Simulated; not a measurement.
# BHCl2 (SMILES [H]B(Cl)Cl): BHLYP/STO-3G

Aim: the electronic atomisation energy of BHCl2 at BHLYP/STO-3G, from 4 runs. 

The results are computed with an electronic-structure code.

54 further runs of the same task are left out: 4 that didn't finish, 50 set aside as unsound or not needed.

## Step 1: The molecule

BHCl2 has 4 atoms, charge 0, and is taken as a singlet. SMILES: `[H]B(Cl)Cl`. Geometry: relaxed at GFN2-xTB.

Bond lengths: B1–Cl2 1.701 Å, B1–Cl3 1.702 Å, B1–H4 1.173 Å. Angles: Cl2–B1–Cl3 120.2°, Cl2–B1–H4 119.9°, Cl3–B1–H4 119.9°.

## Step 2: The energy at BHLYP/STO-3G

File molecule.yaml:

```yaml
crystal:
  periodic: [false, false, false]
  atoms:
    - {symbol: B, position_ang: [-0.067270, -0.112350, 0.001160]}
    - {symbol: Cl, position_ang: [1.633390, -0.145760, 0.012580]}
    - {symbol: Cl, position_ang: [-0.893540, 1.375320, -0.017490]}
    - {symbol: H, position_ang: [-0.672580, -1.117210, 0.003750]}
basis:
  gaussian:
    orbitals: STO-3G
accuracy: high
hamiltonian:
  xc: {name: BHLYP}
```

Launch:

```
$ dft run molecule.yaml --threads 1 --pin off --max-ram 2610MiB --events-out events.jsonl --progress --plain --runs-dir runs
```

The program printed:

```text
Warning: RAYON_NUM_THREADS=1 ignored (pool sized by the plan → 1); use --threads N
Functional definition: BHLYP
  name "BHLYP"
  parameter a = 0.5
  exchange = (1 - a)*b88_x + a*exact_x
  correlation = lyp_c
426 factors; integrals over basis functions are off by at most 1.3e-8 eV
mean field evaluation 1: about -25457.2413 eV, gradient 2.1e1 eV
mean field evaluation 2: about -25458.2328 eV, gradient 1.7e1 eV
mean field evaluation 4: about -25459.1709 eV, gradient 2.9e-2 eV
mean field evaluation 8: about -25459.1812 eV, gradient 2.5e-4 eV
mean field -25459.18120767 eV, -935.6076525289 hartree, gradient 2.6e-8 eV, S^2 0.000000; 0 other end points of the search recorded, 0 dependent functions left out
reference -25459.18122553 eV, -935.6076531855 hartree; 20, 20 occupied and 4, 4 virtual orbitals, 426 factors
Total energy: -25459.18122553 eV, -935.6076531855 hartree
```

Wall time 1.8 s (1 thread of Arm Neoverse N1, shared host); peak memory 0.096 GiB.

## Step 3: The B atom, same level

File run.yaml:

```yaml
crystal:
  periodic: [false, false, false]
  atoms:
    - symbol: B
      position_ang: [0.000000, 0.000000, 0.000000]
basis:
  gaussian:
    orbitals: STO-3G
magnetization:
  spin_polarized: true
  initial_magnetization: 1
hamiltonian:
  xc: {name: BHLYP}
accuracy: high
```

Run the same way, it converges to -24.27395 Eh (log not shown).

## Step 4: The Cl atom, same level

Edit run.yaml of step 3 so:

```diff
@@ -3,4 +3,3 @@
   atoms:
-    - symbol: B
-      position_ang: [0.000000, 0.000000, 0.000000]
+    - {symbol: Cl, position_ang: [0.000000, 0.000000, 0.000000]}
 basis:
```

Run the same way, it converges to -455.14939 Eh (log not shown).

## Step 5: The H atom at the same level

Edit run.yaml of step 4 so:

```diff
@@ -3,3 +3,3 @@
   atoms:
-    - {symbol: Cl, position_ang: [0.000000, 0.000000, 0.000000]}
+    - {symbol: H, position_ang: [0.000000, 0.000000, 0.000000]}
 basis:
```

Launch:

```
$ dft run run.yaml --threads 1 --pin off --max-ram 2610MiB --events-out events.jsonl --progress --plain --runs-dir runs
```

The program printed:

```text
Warning: RAYON_NUM_THREADS=1 ignored (pool sized by the plan → 1); use --threads N
[... 5 set-up lines as earlier in the session ...]
1 factors; integrals over basis functions are off by at most 4.6e-10 eV
mean field evaluation 1: about -12.6441 eV, gradient 0.0e0 eV
mean field evaluation 2: about -12.6441 eV, gradient 0.0e0 eV
mean field -12.64407579 eV, -0.4646612147 hartree, gradient 0.0e0 eV, S^2 0.750000; 0 other end points of the search recorded, 0 dependent functions left out
reference -12.64408485 eV, -0.4646615477 hartree; 1, 0 occupied and 0, 1 virtual orbitals, 1 factors
Total energy: -12.64408485 eV, -0.4646615477 hartree
```

Wall time 0.1 s (1 thread of Arm Neoverse N1, shared host).

## Step 6: Outcome

At BHLYP/STO-3G:

```
                     quantity          value
       molecule: total energy  -935.60765 Eh
         B atom: total energy   -24.27395 Eh
                 B atom: ⟨S²⟩          0.750
        Cl atom: total energy  -455.14939 Eh
                Cl atom: ⟨S²⟩          0.750
         H atom: total energy    -0.46466 Eh
                 H atom: ⟨S²⟩          0.750
electronic atomisation energy      15.518 eV
```

What this shows: Taking the molecule apart into free atoms costs 15.52 eV (358 kcal/mol), before zero-point energy and without spin-orbit coupling. In a minimal basis such a difference can be off by several eV, whatever the method.
